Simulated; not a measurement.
# ReRu: one candidate structure, part 3 of 3

Where does ReRu go from the start given, AuCd (B19) type (Pmma, No. 51)?

DFT PBE, scalar-relativistic, plane waves, PAW. Earlier steps stand in the parts before.

## 4. Relaxing cell and atoms

input.yaml

```yaml
crystal:
  lattice:
    - [4.3728313085, 0.0, 0.0]
    - [0.0, 2.7605174687, 0.0]
    - [0.0, 0.0, 4.7314644835]
  atoms:
    - { symbol: Re, position: [0.75, 0.0, 0.6699772271] }
    - { symbol: Re, position: [0.25, 0.0, 0.3300227729] }
    - { symbol: Ru, position: [0.75, 0.5, 0.1727831718] }
    - { symbol: Ru, position: [0.25, 0.5, 0.8272168282] }
basis:
  ecutwfc: 420
kpoints:
  mp_grid: { grid: [10, 16, 10] }
hamiltonian:
  xc: pbe
scf:
  occupations: { method: gaussian, width: 0.1 }
output:
  forces: true
  stress: true
  eigenvalues: true
relax:
  adjacent_minimum: "off"
  f_tol: 0.01
  max_steps: 80
  cell: { stress_tol: 0.05 }
```

On the command line:

```
> dft run input.yaml --threads 1 --pin off --max-ram 2560MiB --backend cpu --events-out ev --progress --plain --runs-dir out
```

The program printed:

```text
Warning: RAYON_NUM_THREADS=1 ignored (pool sized by the plan → 1); use --threads N
Engine: dft, x86_64-unknown-linux-gnu
Pseudopotentials: kind: paw
Pseudopotential: Re, paw, valence charge 15, recommended cutoff 420 eV (normal), Re.paw
Pseudopotential: Ru, paw, valence charge 16, recommended cutoff 420 eV (normal), Ru.paw
Functional definition: PBE
  parameter kappa = 0.804
  parameter beta = 0.06672455060314922
  exchange = pbe_x(kappa = kappa, mu = beta*pi^2/3)
  correlation = pbe_c(beta = beta)
Crystal: 4 atoms, lattice volume = 57.115 Å³
Basis set: ecut = 420 eV, 1133 PW (Γ), exchange–correlation on 60×40×64 points (8 copies of the dense FFT grid, shifted against one another)
Bands: 38, of which v1, the nominal top of the filled ones, is band 31 counted from 1 (30 counted from 0)
Symmetry: 8 space group operations
Space group: Pmma (ITA 51), of the structure as read, at distance tolerance 3.9e-5 Å
k-points: 324 of 1600
Non-local potential: Re, projectors of the file, l = 0: 3, l = 1: 2, l = 2: 2, l = 3: 1
Non-local potential: Ru, projectors of the file, l = 0: 3, l = 1: 2, l = 2: 2, l = 3: 1
PAW form: soft (Blöchl's): semilocal exchange-correlation on the pseudo side does not see the compensation charge
PAW one-centre angular grid: Re, 590 points (default); XC on 64 Gauss nodes
PAW one-centre angular grid: Ru, 590 points (default); XC on 64 Gauss nodes
Initial density: superposition of atomic densities (neutral atoms: chi_scale 0, normalization atom), corrected by the library's trained network
Initial wavefunctions: pseudopotential atomic-orbital guess
Functional: x = pbe(κ = 0.804, μ = 0.2195149727645171), c = pbe(β = 0.06672455060314922)
SCF iter   1: F=—  HF=-33493.893874 eV  |F-HF|=—  |Δ(HF+E_count)|=         —  Δρ=7.82e-3  dr2=1.11e-2  ethr=1.77e-3  ⟨swp⟩=5.2  Hψ=41006  notcnv=0
preconditioner: auto → Kerker (q_TF=auto, 2.766 Å⁻¹)  [metal: Δε(μ)=0.008 eV  Ē_g=5.363 eV  σ=0.100 eV  W_gap=0.04  n_scr=20 (ndim 8)  ℏωp=26.9 eV  f_vac=0.000  D(μ)=2.74/eV (n_scr^D=22)]
SCF iter   2: F=—  HF=-33493.899705 eV  |F-HF|=—  |Δ(HF+E_count)|=   5.83e-3  Δρ=4.60e-3  dr2=4.23e-3  ethr=1.80e-5  ⟨swp⟩=2.0  Hψ=21937  notcnv=0
SCF iter   3: F=—  HF=-33493.901857 eV  |F-HF|=—  |Δ(HF+E_count)|=   2.15e-3  Δρ=3.72e-4  dr2=4.61e-5  ethr=6.82e-6  ⟨swp⟩=2.0  Hψ=16483  notcnv=0
SCF iter   4: F=—  HF=-33493.901766 eV  |F-HF|=—  |Δ(HF+E_count)|=   9.07e-5  Δρ=7.66e-5  dr2=2.76e-6  ethr=7.43e-8  ⟨swp⟩=2.1  Hψ=21173  notcnv=0
SCF iter   5: F=—  HF=-33493.901766 eV  |F-HF|=—  |Δ(HF+E_count)|=   1.36e-7  Δρ=2.30e-5  dr2=2.39e-7  ethr=4.45e-9  ⟨swp⟩=2.0  Hψ=16726  notcnv=0
SCF iter   6: F=-33493.901766 eV  HF=-33493.901766 eV  |F-HF|=3.19e-9  |Δ(HF+E_count)|=   1.31e-9  Δρ=3.75e-6  dr2=7.55e-9  ethr=1.61e-10  ⟨swp⟩=7.1  Hψ=47223  notcnv=0
SCF 1 converged in 6 iterations: F = -33493.901766 eV  dr2 = 7.55e-9
relax step   1: F+E_penalty+E_count = -33493.90176605 eV  Δ(F+E_penalty+E_count) = +0.000e0 eV  max|allowed force component| = 2.029e-1 eV/Å  Δτ_max = 0.0000 Å  P = +0.549 GPa  Ω = 57.115 Å³  (6 SCF iters, dr2 threshold 1.00e-7 eV, accepted)
Crystal: 4 atoms, lattice volume = 57.419 Å³
Initial density: handed on by an earlier stage of this run
Initial wavefunctions: those handed on with the density
iter 1 solved again at ethr=1.37e-5 eV; its pass at ethr=3.10e-3 eV (dr2=8.49e-3 eV) is discarded
SCF iter   1: F=—  HF=-33493.904534 eV  |F-HF|=—  |Δ(HF+E_count)|=         —  Δρ=3.12e-3  dr2=8.55e-3  ethr=1.37e-5  ⟨swp⟩=2.0  Hψ=53416  notcnv=0
preconditioner: auto → Kerker (q_TF=auto, 2.763 Å⁻¹)  [metal: Δε(μ)=0.004 eV  Ē_g=5.335 eV  σ=0.100 eV  W_gap=0.02  n_scr=20 (ndim 8)  ℏωp=26.8 eV  f_vac=0.000  D(μ)=2.96/eV (n_scr^D=34)]
SCF iter   2: F=—  HF=-33493.903375 eV  |F-HF|=—  |Δ(HF+E_count)|=   1.16e-3  Δρ=1.81e-3  dr2=3.43e-3  ethr=1.37e-5  ⟨swp⟩=1.0  Hψ=12312  notcnv=0
SCF iter   3: F=—  HF=-33493.902600 eV  |F-HF|=—  |Δ(HF+E_count)|=   7.75e-4  Δρ=2.91e-4  dr2=6.40e-5  ethr=5.53e-6  ⟨swp⟩=2.0  Hψ=17080  notcnv=0
SCF iter   4: F=—  HF=-33493.902549 eV  |F-HF|=—  |Δ(HF+E_count)|=   5.09e-5  Δρ=6.65e-5  dr2=1.39e-6  ethr=1.03e-7  ⟨swp⟩=2.0  Hψ=17121  notcnv=0
iter 5 did not close the SCF: its close was put off for the readings that it lacked (scf_convergence_deferred on its scf_iter line)
SCF iter   5: F=-33493.902549 eV  HF=-33493.902549 eV  |F-HF|=4.46e-8  |Δ(HF+E_count)|=   1.30e-7  Δρ=2.13e-5  dr2=1.73e-7  ethr=2.25e-9  ⟨swp⟩=2.4  Hψ=21819  notcnv=0
SCF iter   6: F=-33493.902549 eV  HF=-33493.902549 eV  |F-HF|=1.64e-8  |Δ(HF+E_count)|=   8.59e-9  Δρ=9.18e-6  dr2=4.13e-8  ethr=2.78e-10  ⟨swp⟩=2.9  Hψ=43610  notcnv=0
SCF 2 converged in 6 iterations: F = -33493.902549 eV  dr2 = 4.13e-8
relax step   2: F+E_penalty+E_count = -33493.90254882 eV  Δ(F+E_penalty+E_count) = -7.828e-4 eV  max|allowed force component| = 1.060e-1 eV/Å  Δτ_max = 0.0223 Å  P = -0.854 GPa  Ω = 57.419 Å³  energy of the carried Pulay correction = -2.303e-4 eV  (6 SCF iters, dr2 threshold 4.00e-7 eV, accepted)
Crystal: 4 atoms, lattice volume = 57.260 Å³
iter 1 solved again at ethr=2.02e-6 eV; its pass at ethr=3.10e-3 eV (dr2=1.25e-3 eV) is discarded
SCF iter   1: F=—  HF=-33493.907222 eV  |F-HF|=—  |Δ(HF+E_count)|=         —  Δρ=1.43e-3  dr2=1.27e-3  ethr=2.02e-6  ⟨swp⟩=2.0  Hψ=58567  notcnv=0
preconditioner: auto → Kerker (q_TF=auto, 2.765 Å⁻¹)  [metal: Δε(μ)=0.007 eV  Ē_g=5.352 eV  σ=0.100 eV  W_gap=0.04  n_scr=20 (ndim 8)  ℏωp=26.9 eV  f_vac=0.000  D(μ)=2.80/eV (n_scr^D=22)]
SCF iter   2: F=—  HF=-33493.907021 eV  |F-HF|=—  |Δ(HF+E_count)|=   2.01e-4  Δρ=8.19e-4  dr2=4.92e-4  ethr=2.02e-6  ⟨swp⟩=1.0  Hψ=12312  notcnv=0
SCF iter   3: F=—  HF=-33493.906907 eV  |F-HF|=—  |Δ(HF+E_count)|=   1.15e-4  Δρ=1.27e-4  dr2=7.49e-6  ethr=7.94e-7  ⟨swp⟩=2.0  Hψ=17085  notcnv=0
SCF iter   4: F=—  HF=-33493.906844 eV  |F-HF|=—  |Δ(HF+E_count)|=   6.31e-5  Δρ=2.49e-5  dr2=3.91e-7  ethr=1.21e-8  ⟨swp⟩=2.3  Hψ=18373  notcnv=0
iter 5 did not close the SCF: its close was put off for the readings that it lacked (scf_convergence_deferred on its scf_iter line)
SCF iter   5: F=-33493.906844 eV  HF=-33493.906844 eV  |F-HF|=2.09e-8  |Δ(HF+E_count)|=   9.05e-9  Δρ=8.44e-6  dr2=3.91e-8  ethr=6.31e-10  ⟨swp⟩=2.2  Hψ=16534  notcnv=0
SCF iter   6: F=-33493.906844 eV  HF=-33493.906844 eV  |F-HF|=3.93e-10  |Δ(HF+E_count)|=   6.09e-9  Δρ=2.17e-6  dr2=1.45e-9  ethr=6.30e-11  ⟨swp⟩=2.0  Hψ=32851  notcnv=0
SCF 3 converged in 6 iterations: F = -33493.906844 eV  dr2 = 1.45e-9
relax step   3: F+E_penalty+E_count = -33493.90684354 eV  Δ(F+E_penalty+E_count) = -4.295e-3 eV  max|allowed force component| = 1.962e-2 eV/Å  Δτ_max = 0.0093 Å  P = -0.100 GPa  Ω = 57.260 Å³  energy of the carried Pulay correction = -1.103e-4 eV  (6 SCF iters, dr2 threshold 4.00e-7 eV, accepted)
Crystal: 4 atoms, lattice volume = 57.236 Å³
iter 1 solved again at ethr=2.45e-8 eV; its pass at ethr=3.10e-3 eV (dr2=1.52e-5 eV) is discarded
SCF iter   1: F=—  HF=-33493.906961 eV  |F-HF|=—  |Δ(HF+E_count)|=         —  Δρ=1.63e-4  dr2=1.57e-5  ethr=2.45e-8  ⟨swp⟩=2.5  Hψ=49125  notcnv=0
preconditioner: auto → Kerker (q_TF=auto, 2.765 Å⁻¹)  [metal: Δε(μ)=0.006 eV  Ē_g=5.355 eV  σ=0.100 eV  W_gap=0.03  n_scr=20 (ndim 8)  ℏωp=26.9 eV  f_vac=0.000  D(μ)=2.80/eV (n_scr^D=22)]
SCF iter   2: F=—  HF=-33493.906895 eV  |F-HF|=—  |Δ(HF+E_count)|=   6.56e-5  Δρ=8.96e-5  dr2=4.73e-6  ethr=2.45e-8  ⟨swp⟩=1.0  Hψ=12312  notcnv=0
SCF iter   3: F=—  HF=-33493.906894 eV  |F-HF|=—  |Δ(HF+E_count)|=   8.12e-7  Δρ=1.36e-5  dr2=1.27e-7  ethr=7.62e-9  ⟨swp⟩=1.7  Hψ=15621  notcnv=0
iter 4 did not close the SCF: its close was put off for the readings that it lacked (scf_convergence_deferred on its scf_iter line)
SCF iter   4: F=-33493.906894 eV  HF=-33493.906894 eV  |F-HF|=3.36e-9  |Δ(HF+E_count)|=   2.73e-8  Δρ=2.83e-6  dr2=5.10e-9  ethr=2.05e-10  ⟨swp⟩=2.1  Hψ=16890  notcnv=0
iter 5 did not close the SCF: its close was put off for the readings that it lacked (scf_convergence_deferred on its scf_iter line)
SCF iter   5: F=-33493.906894 eV  HF=-33493.906894 eV  |F-HF|=5.46e-10  |Δ(HF+E_count)|=  9.82e-10  Δρ=7.32e-7  dr2=6.73e-10  ethr=8.22e-12  ⟨swp⟩=2.0  Hψ=21019  notcnv=0
SCF iter   6: F=-33493.906894 eV  HF=-33493.906894 eV  |F-HF|=0.00e0  |Δ(HF+E_count)|=  1.24e-10  Δρ=2.15e-7  dr2=2.10e-11  ethr=1.09e-12  ⟨swp⟩=1.4  Hψ=31218  notcnv=0
SCF 4 converged in 6 iterations: F = -33493.906894 eV  dr2 = 2.10e-11
relax step   4: F+E_penalty+E_count = -33493.90689417 eV  Δ(F+E_penalty+E_count) = -5.063e-5 eV  max|allowed force component| = 4.223e-3 eV/Å  Δτ_max = 0.0009 Å  P = +0.046 GPa  Ω = 57.236 Å³  energy of the carried Pulay correction = -9.195e-5 eV  (6 SCF iters, dr2 threshold 7.91e-8 eV, accepted)
Crystal: 4 atoms, lattice volume = 57.254 Å³
iter 1 solved again at ethr=1.19e-8 eV; its pass at ethr=3.10e-3 eV (dr2=7.37e-6 eV) is discarded
SCF iter   1: F=—  HF=-33493.906951 eV  |F-HF|=—  |Δ(HF+E_count)|=         —  Δρ=1.06e-4  dr2=7.48e-6  ethr=1.19e-8  ⟨swp⟩=2.1  Hψ=48840  notcnv=0
preconditioner: auto → Kerker (q_TF=auto, 2.765 Å⁻¹)  [metal: Δε(μ)=0.004 eV  Ē_g=5.353 eV  σ=0.100 eV  W_gap=0.02  n_scr=20 (ndim 8)  ℏωp=26.9 eV  f_vac=0.000  D(μ)=2.78/eV (n_scr^D=22)]
SCF iter   2: F=—  HF=-33493.906886 eV  |F-HF|=—  |Δ(HF+E_count)|=   6.42e-5  Δρ=5.57e-5  dr2=1.95e-6  ethr=1.19e-8  ⟨swp⟩=1.0  Hψ=12312  notcnv=0
SCF iter   3: F=—  HF=-33493.906886 eV  |F-HF|=—  |Δ(HF+E_count)|=   4.10e-7  Δρ=1.05e-5  dr2=9.02e-8  ethr=3.14e-9  ⟨swp⟩=2.4  Hψ=17312  notcnv=0
iter 4 did not close the SCF: its close was put off for the readings that it lacked (scf_convergence_deferred on its scf_iter line)
SCF iter   4: F=-33493.906886 eV  HF=-33493.906886 eV  |F-HF|=3.05e-9  |Δ(HF+E_count)|=   2.31e-8  Δρ=2.07e-6  dr2=3.89e-9  ethr=1.45e-10  ⟨swp⟩=2.0  Hψ=17125  notcnv=0
iter 5 did not close the SCF: its close was put off for the readings that it lacked (scf_convergence_deferred on its scf_iter line)
SCF iter   5: F=-33493.906886 eV  HF=-33493.906886 eV  |F-HF|=1.09e-10  |Δ(HF+E_count)|=  2.55e-10  Δρ=4.76e-7  dr2=1.57e-10  ethr=6.28e-12  ⟨swp⟩=2.3  Hψ=16800  notcnv=0
SCF iter   6: F=-33493.906886 eV  HF=-33493.906886 eV  |F-HF|=7.28e-12  |Δ(HF+E_count)|=  5.09e-11  Δρ=1.45e-7  dr2=1.14e-11  ethr=1.00e-12  ⟨swp⟩=1.9  Hψ=29120  notcnv=0
SCF 5 converged in 6 iterations: F = -33493.906886 eV  dr2 = 1.14e-11
relax step   5: F+E_penalty+E_count = -33493.90688599 eV  Δ(F+E_penalty+E_count) = +8.185e-6 eV  max|allowed force component| = 3.274e-3 eV/Å  Δτ_max = 0.0005 Å  P = -0.052 GPa  Ω = 57.254 Å³  energy of the carried Pulay correction = -1.055e-4 eV  (6 SCF iters, dr2 threshold 4.43e-8 eV, accepted)
Crystal: 4 atoms, lattice volume = 57.245 Å³
iter 1 solved again at ethr=4.49e-9 eV; its pass at ethr=3.10e-3 eV (dr2=2.78e-6 eV) is discarded
SCF iter   1: F=—  HF=-33493.906959 eV  |F-HF|=—  |Δ(HF+E_count)|=         —  Δρ=5.52e-5  dr2=2.85e-6  ethr=4.49e-9  ⟨swp⟩=2.1  Hψ=48802  notcnv=0
preconditioner: auto → Kerker (q_TF=auto, 2.765 Å⁻¹)  [metal: Δε(μ)=0.005 eV  Ē_g=5.354 eV  σ=0.100 eV  W_gap=0.03  n_scr=20 (ndim 8)  ℏωp=26.9 eV  f_vac=0.000  D(μ)=2.79/eV (n_scr^D=22)]
SCF iter   2: F=—  HF=-33493.906896 eV  |F-HF|=—  |Δ(HF+E_count)|=   6.35e-5  Δρ=2.92e-5  dr2=7.86e-7  ethr=4.49e-9  ⟨swp⟩=1.0  Hψ=12312  notcnv=0
iter 3 did not close the SCF: its close was put off for the readings that it lacked (scf_convergence_deferred on its scf_iter line)
SCF iter   3: F=-33493.906896 eV  HF=-33493.906896 eV  |F-HF|=3.25e-9  |Δ(HF+E_count)|=   9.93e-8  Δρ=4.29e-6  dr2=7.43e-9  ethr=1.27e-9  ⟨swp⟩=1.3  Hψ=12417  notcnv=0
iter 4 did not close the SCF: its close was put off for the readings that it lacked (scf_convergence_deferred on its scf_iter line)
SCF iter   4: F=-33493.906896 eV  HF=-33493.906896 eV  |F-HF|=8.73e-11  |Δ(HF+E_count)|=   2.14e-9  Δρ=7.59e-7  dr2=2.69e-10  ethr=1.20e-11  ⟨swp⟩=2.0  Hψ=21479  notcnv=0
iter 5 did not close the SCF: its close was put off for the readings that it lacked (scf_convergence_deferred on its scf_iter line)
SCF iter   5: F=-33493.906896 eV  HF=-33493.906896 eV  |F-HF|=0.00e0  |Δ(HF+E_count)|=  2.18e-11  Δρ=2.35e-7  dr2=2.80e-11  ethr=1.00e-12  ⟨swp⟩=1.1  Hψ=12332  notcnv=0
SCF iter   6: F=-33493.906896 eV  HF=-33493.906896 eV  |F-HF|=7.28e-12  |Δ(HF+E_count)|=  7.28e-12  Δρ=3.99e-8  dr2=4.29e-13  ethr=1.00e-12  ⟨swp⟩=1.5  Hψ=26127  notcnv=0
SCF 6 converged in 6 iterations: F = -33493.906896 eV  dr2 = 4.29e-13
relax step   6: F+E_penalty+E_count = -33493.90689553 eV  Δ(F+E_penalty+E_count) = -9.540e-6 eV  max|allowed force component| = 4.935e-5 eV/Å  Δτ_max = 0.0002 Å  P = +0.003 GPa  Ω = 57.245 Å³  energy of the carried Pulay correction = -9.845e-5 eV  (6 SCF iters, dr2 threshold 9.94e-9 eV, accepted)
Initial wavefunctions: pseudopotential atomic-orbital guess (no wavefunctions were taken with the density)
iter 1 solved again at ethr=9.38e-8 eV; its pass at ethr=3.10e-3 eV (dr2=5.82e-5 eV) is discarded
SCF iter   1: F=—  HF=-33493.907056 eV  |F-HF|=—  |Δ(HF+E_count)|=         —  Δρ=2.17e-5  dr2=3.37e-8  ethr=9.38e-8  ⟨swp⟩=3.0  Hψ=74419  notcnv=0
SCF iter   2: F=—  HF=-33493.906992 eV  |F-HF|=—  |Δ(HF+E_count)|=   6.39e-5  Δρ=1.09e-5  dr2=7.58e-9  ethr=5.44e-11  ⟨swp⟩=2.6  Hψ=23465  notcnv=0
SCF iter   3: F=—  HF=-33493.906993 eV  |F-HF|=—  |Δ(HF+E_count)|=   2.22e-8  Δρ=1.42e-6  dr2=2.30e-10  ethr=1.22e-11  ⟨swp⟩=2.2  Hψ=21553  notcnv=0
iter 4 did not close the SCF: its close was put off for the readings that it lacked (scf_convergence_deferred on its scf_iter line)
SCF iter   4: F=-33493.906993 eV  HF=-33493.906993 eV  |F-HF|=7.28e-12  |Δ(HF+E_count)|=  3.35e-10  Δρ=3.29e-7  dr2=2.89e-11  ethr=1.00e-12  ⟨swp⟩=1.0  Hψ=12312  notcnv=0
iter 5 did not close the SCF: its close was put off for the readings that it lacked (scf_convergence_deferred on its scf_iter line)
SCF iter   5: F=-33493.906993 eV  HF=-33493.906993 eV  |F-HF|=7.28e-12  |Δ(HF+E_count)|=  7.28e-12  Δρ=3.76e-8  dr2=6.57e-13  ethr=1.00e-12  ⟨swp⟩=1.0  Hψ=12312  notcnv=0
iter 6 did not close the SCF: its close was put off for the readings that it lacked (scf_convergence_deferred on its scf_iter line)
SCF iter   6: F=-33493.906993 eV  HF=-33493.906993 eV  |F-HF|=1.46e-11  |Δ(HF+E_count)|=  2.18e-11  Δρ=1.08e-8  dr2=6.09e-14  ethr=1.00e-12  ⟨swp⟩=1.0  Hψ=12312  notcnv=0
iter 7 did not close the SCF: its close was put off for the readings that it lacked (scf_convergence_deferred on its scf_iter line)
SCF iter   7: F=-33493.906993 eV  HF=-33493.906993 eV  |F-HF|=7.28e-12  |Δ(HF+E_count)|=  1.46e-11  Δρ=3.13e-9  dr2=4.68e-15  ethr=1.00e-12  ⟨swp⟩=1.0  Hψ=12312  notcnv=0
SCF iter   8: F=-33493.906993 eV  HF=-33493.906993 eV  |F-HF|=7.28e-12  |Δ(HF+E_count)|=    0.00e0  Δρ=6.27e-10  dr2=2.70e-16  ethr=1.00e-12  ⟨swp⟩=1.9  Hψ=26629  notcnv=0
SCF 7 converged in 8 iterations: F = -33493.906993 eV  dr2 = 2.70e-16
relax step   7: F+E_penalty+E_count = -33493.90699251 eV  Δ(F+E_penalty+E_count) = -9.698e-5 eV  max|allowed force component| = 3.940e-5 eV/Å  Δτ_max = 0.0000 Å  P = +0.002 GPa  Ω = 57.245 Å³  stress off target by 6.42e-3 GPa  SCF on the basis re-selected at this cell (its energy is not comparable with the rows above)  (8 SCF iters)
basis re-selected at this cell: Δ(F+E_penalty+E_count) = -9.698e-5 eV, ΔP = -0.001 GPa vs the last step (what re-selecting the basis moved, of the pressure what is left beyond the Pulay correction that the steps carried, after the strain that the cell walked since its last selection, with what the two solves' SCF thresholds leave and, on support functions, any second-order correction that the steps lacked; it is no measure of the basis error at this ecutwfc). This SCF's stress stands 6.42e-3 GPa from its target on what of the cell is left free (relax.cell.stress_tol is 5.00e-2 GPa) and its largest allowed force component is 3.94e-5 eV/Å (relax.f_tol is 1.00e-2 eV/Å): within both
SCF converged after 8 iterations
Free energy (F): -33493.906993 eV
Harris-Foulkes:  -33493.906993 eV  (|F-HF|=7.28e-12)
Internal energy: -33493.893060 eV  (E = F + TS)
E sigma→0 (E₀):  -33493.900026 eV
Entropy (-TS):   -0.013932 eV (-3.483 meV/atom)
Fermi energy:    23.398193 eV
--- Per-component energies (eV) ---
  E_band       = -266.636106
  E_kinetic    = 2108.651089
  E_local      = -4104.977599  (includes V_loc(G=0)·N_el)
  E_nonlocal   = 782.810291
  E_hartree    = 1381.561604
  E_xc         = -1188.901017
  E_vxc        = -1086.479483  (∫ρ·V_xc dr)
  E_paw        = -24239.139789  (= ΣΔE_a)
  E_vpaw       = -729.763112  (= ΣTr[D̂ρ^β])
  E_aug_tail   = -0.000501  (compensation charges beyond the density's cutoff)
  E_ewald      = -8233.897139
  E_smearing   = -0.013932  (= −TS)
  E_closure    = 0.000000  (closes the sum)
  Σ components = -33493.906993   (vs F -33493.906993, Δ=0.00e0)
--- Forces (eV/Å), atoms counted from 1 ---
  atom   1  Re    -0.00000000    -0.00000000     0.00002924
  atom   2  Re     0.00000000     0.00000000    -0.00002924
  atom   3  Ru     0.00000000    -0.00000000    -0.00003940
  atom   4  Ru    -0.00000000     0.00000000     0.00003940
  max |Σ_I F_I| component: 0.00e0 eV/Å
--- Stress (GPa, compression-positive) ---
        0.006417       0.000000      -0.000000
        0.000000      -0.001129      -0.000000
       -0.000000      -0.000000       0.000713
  P = ⅓ Tr σ = 0.0020 GPa (0.020 kbar)
--- Band table (eV; the first three rows and the last of 324) ---
  k-point 0: bands = ["-56.5700", "-56.5191", "-49.2660", "-49.2199", "-19.6213", "-19.4982", "-19.3272", "-19.2431", "-19.0724", "-18.9831", "-18.4560", "-18.3975", "-18.2014", "-18.0964", "-18.0774", "-18.0759", "14.4745", "17.0440", "17.4810", "17.9771", "18.0963", "20.8458", "21.2362", "21.4078", "21.4285", "21.9026", "21.9060", "22.0268", "22.1240", "22.5098", "22.5370", "22.8843", "24.4655", "25.6077", "25.8556", "26.1436", "26.6219", "26.8474"]
  k-point 1: bands = ["-56.5700", "-56.5192", "-49.2661", "-49.2198", "-19.6148", "-19.4848", "-19.3167", "-19.2522", "-19.0699", "-18.9841", "-18.4533", "-18.4110", "-18.2148", "-18.1007", "-18.0775", "-18.0733", "14.5683", "17.1099", "17.5229", "17.9805", "18.1706", "20.8774", "21.1236", "21.3151", "21.6037", "21.8054", "21.9144", "22.0705", "22.0964", "22.4539", "22.4890", "22.7799", "23.8937", "25.8779", "25.9887", "26.3204", "26.4466", "26.8505"]
  k-point 2: bands = ["-56.5698", "-56.5193", "-49.2664", "-49.2198", "-19.5961", "-19.4478", "-19.2880", "-19.2776", "-19.0627", "-18.9874", "-18.4480", "-18.4465", "-18.2514", "-18.1094", "-18.0778", "-18.0692", "14.8406", "17.2677", "17.6426", "17.9938", "18.3920", "20.7786", "20.9708", "21.2986", "21.5472", "21.8520", "21.8700", "22.0045", "22.2977", "22.2993", "22.3543", "22.4232", "23.2911", "25.5576", "25.9335", "25.9980", "26.2723", "26.8587"]
  k-point 323: bands = ["-56.5067", "-56.5067", "-49.2016", "-49.2016", "-19.5779", "-19.5779", "-19.5301", "-19.5301", "-19.0970", "-19.0970", "-18.5361", "-18.5361", "-18.4299", "-18.4299", "-18.1804", "-18.1804", "17.2929", "17.2929", "17.4387", "17.4387", "19.2145", "19.2145", "19.2377", "19.2377", "22.7328", "22.7328", "23.3675", "23.3675", "24.0135", "24.0135", "24.5285", "24.5285", "25.5463", "25.5463", "26.6689", "26.6689", "27.2402", "27.2402"]
--- Relaxed structure (6 steps of the walk, 6 accepted, 1 SCFs on fresh bases) ---
  F+E_penalty+E_count = -33493.90699251 eV   max|allowed force component| = 3.940e-5 eV/Å   (the final SCF, on the basis selected at the relaxed cell)
  cell:  # Å, volume = 57.2446 Å³
    - [4.362693233542033, 8.638093697996881e-33, 1.4214566843696417e-33]
    - [4.969932345112556e-33, 2.75881015351759, 6.626577579245349e-33]
    - [1.5380359639886686e-33, 1.1357804041762475e-32, 4.756174228193735]
  atoms:
    - { symbol: Re, position: [0.75, 3.837184446116956e-34, 0.6672162139587999] }
    - { symbol: Re, position: [0.25, -3.837184446116961e-34, 0.3327837860412001] }
    - { symbol: Ru, position: [0.75, 0.5, 0.1734467037126896] }
    - { symbol: Ru, position: [0.25, 0.5, 0.8265532962873104] }
```

Wall time 63 s (1 thread of AMD EPYC 9B45 (Zen 5), shared host); peak memory 0.81 GiB.

The steps of the relaxation:

```csv
step,E - E(step 1) (eV/cell),largest force component (eV/Å),pressure (GPa),volume (Å³)
1,0.0000,0.2029,0.55,57.11
2,-0.0008,0.1060,-0.85,57.42
3,-0.0051,0.0196,-0.10,57.26
4,-0.0051,0.0042,0.05,57.24
5,-0.0051,0.0033,-0.05,57.25
6,-0.0051,0.0000,0.00,57.24
7,-0.0052,0.0000,0.00,57.24
```

Step 1 is the start. Step 7 repeats the geometry before it on a plane-wave basis chosen anew for that cell, so its energy need not be comparable with the rows above.

|  | before | after | change |
| --- | --- | --- | --- |
| a (Å) | 4.373 | 4.363 | -0.2 % |
| b (Å) | 2.761 | 2.759 | -0.1 % |
| c (Å) | 4.731 | 4.756 | +0.5 % |
| volume (Å³/atom) | 14.28 | 14.31 | +0.2 % |
| shortest distance (Å) | 2.691 | 2.690 | 0.0 % |
| space group (0.01 Å) | Pmma | Pmma | same |

Forces and stress were held to the start's 8 operations: a distortion of lower symmetry was not tested.

## 5. Results

The summary covers parts 1 to 3. Changes of volume or cell count from the first structure of part 1.

Formation energies count from the elements, computed with the same settings in runs not shown here.

```
                          quantity                                                                      value
                              cell  a = 4.363 Å, b = 2.759 Å, c = 4.756 Å, α = 90.00°, β = 90.00°, γ = 90.00°
                       space group                                                              Pmma (No. 51)
                            volume                                                              14.31 Å³/atom
                   gap on the mesh                                                               none (metal)
formation energy from the elements                                                             -0.092 eV/atom
```

**Reading.** The space group stayed Pmma, and from the first guess the volume went from 13.71 to 14.31 Å³/atom. With -0.09 eV/atom it lies under the elements, which doesn't yet make it stable against other compounds of them. The runs treat Re without spin-orbit coupling.
